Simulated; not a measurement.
RaF2:

```
CELL_PARAMETERS angstrom
0.00000 3.18400 3.18400
3.18400 0.00000 3.18400
3.18400 3.18400 0.00000
ATOMIC_POSITIONS crystal
Ra 0.00296 0.01703 0.99597
F 0.73679 0.75213 0.74579
F 0.27789 0.24325 0.26870
```

The cell isn't the ideal one: atoms moved at random, drawn with an rms of 0.15 Å.

Base run:

| Quantity | Value |
| --- | --- |
| Program | unnamed code |
| Functional | PBE |
| Potentials or basis | all-electron LAPW, scalar-relativistic |
| Cutoff | 210 eV |
| Density cutoff | 838 eV |
| Basis error allowed | 0.002 eV/atom |
| k mesh | 7 × 7 × 7 |
| Occupations | gaussian, width 0.1 eV |
| Spin | no spin polarisation |

Its results: band gap on the k mesh 5.96 eV, indirect (least direct gap 6.04 eV); pressure 2.2 GPa; largest force 0.475 eV/Å.

Problem. The run is repeated on the same cell with these changes: functional from PBE to PBEsol; occupations from gaussian, width 0.1 eV to gaussian, width 0.02 eV. What comes out?

Solution. Band gap on the k mesh 5.83 eV, indirect (least direct gap 5.91 eV); pressure -0.6 GPa; largest force 0.438 eV/Å.

Caveats: spin-orbit coupling is left out, which moves the levels of the heavy elements; an odd mesh through Γ misses points on the zone boundary, where band edges often lie.

Not every run made on this cell is shown here.

Wall-clock times with 3 atoms in the input: PBEsol single point, 54 s; PBE single point, 56 s. They ran on 2 threads of Intel Xeon Platinum 8375C (Ice Lake). The times give a sense of scale, and aren't a controlled comparison. The hosts were shared, so the times are rough. The program was a development build.
